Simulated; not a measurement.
## C3H6Si, SMILES C[SiH]1C=C1: vertical energies of changing the electron count, step by step

Program: the Python package of the program (0.2.0).

Notebook, run cell by cell (the value of a cell's last expression is shown):

In [1]:
```python
import dft
from ase import Atoms
```

In [2]:
```python
SETTINGS = {
    "basis": "def2-SVPD",
    "xc": "pbe",
}
```

In [3]:
```python
def total_energy(molecule, charge=0, unpaired=0):
    calc = (
        molecule.calculation()
        .basis(gaussian=SETTINGS["basis"])
        .functional(SETTINGS["xc"])
    )
    if charge:
        calc = calc.charge(charge)
    if unpaired:
        calc = calc.spin("collinear", total=unpaired)
    return calc.run().report["free_energy_ev"]
```

In [4]:
```python
atoms = Atoms(["C", "Si", "C", "C", "H", "H", "H", "H", "H", "H"], positions=[
    (-1.1883, 0.238, -0.8835),
    (-0.2616, -0.4119, 0.4659),
    (1.4239, -0.7188, 0.2532),
    (1.321, 0.4465, 0.8404),
    (-0.6333, 0.447, -1.8118),
    (-1.6878, 1.2588, -0.6248),
    (-2.0288, -0.3827, -1.1779),
    (-0.9076, -0.8747, 1.681),
    (2.2677, -1.3244, -0.0123),
    (1.7779, 1.2712, 1.2726),
])
mol = dft.Crystal.molecule_from_ase(atoms)
```

In [5]:
```python
parent = total_energy(mol, 0, 0)
cation = total_energy(mol, 1, 1)
print(f"E(N)   = {parent:.5f} eV")
print(f"E(N-1) = {cation:.5f} eV  (1 unpaired)")
print(f"vertical ionisation energy {cation - parent:.3f} eV")
anion = total_energy(mol, -1, 1)
print(f"E(N+1) = {anion:.5f} eV  (1 unpaired)")
print(f"vertical electron affinity {parent - anion:.3f} eV" + ("" if anion < parent else " (unbound in this basis)"))
print(f"fundamental gap IP - EA = {cation + anion - 2 * parent:.3f} eV")
```
```text
E(N)   = -11070.73702 eV
E(N-1) = -11061.97744 eV  (1 unpaired)
vertical ionisation energy 8.760 eV
E(N+1) = -11069.31963 eV  (1 unpaired)
vertical electron affinity -1.417 eV (unbound in this basis)
fundamental gap IP - EA = 10.177 eV
```

At this unrelaxed geometry removing an electron costs 8.76 eV and an added one is unbound in this basis (by 1.42 eV).

Reading the output:
- Total energies depend on the basis set; only differences at equal settings carry meaning.
- The geometry is a force-field or estimated start, not a minimum of this method, and the basis set is short of its limit. All parts are taken at fixed geometry, without zero-point energy. At an unrelaxed start these energies can be a whole eV from those at the minimum, and a small affinity can change sign.
- A negative electron affinity means that the anion is unbound here; its size hangs on the basis and tends to about zero as the basis grows, and so does its part in any gap built on it.
- Wall time of the script: 55 s on 1 thread of Arm Neoverse N1 (shared host), peak memory 0.41 GiB.
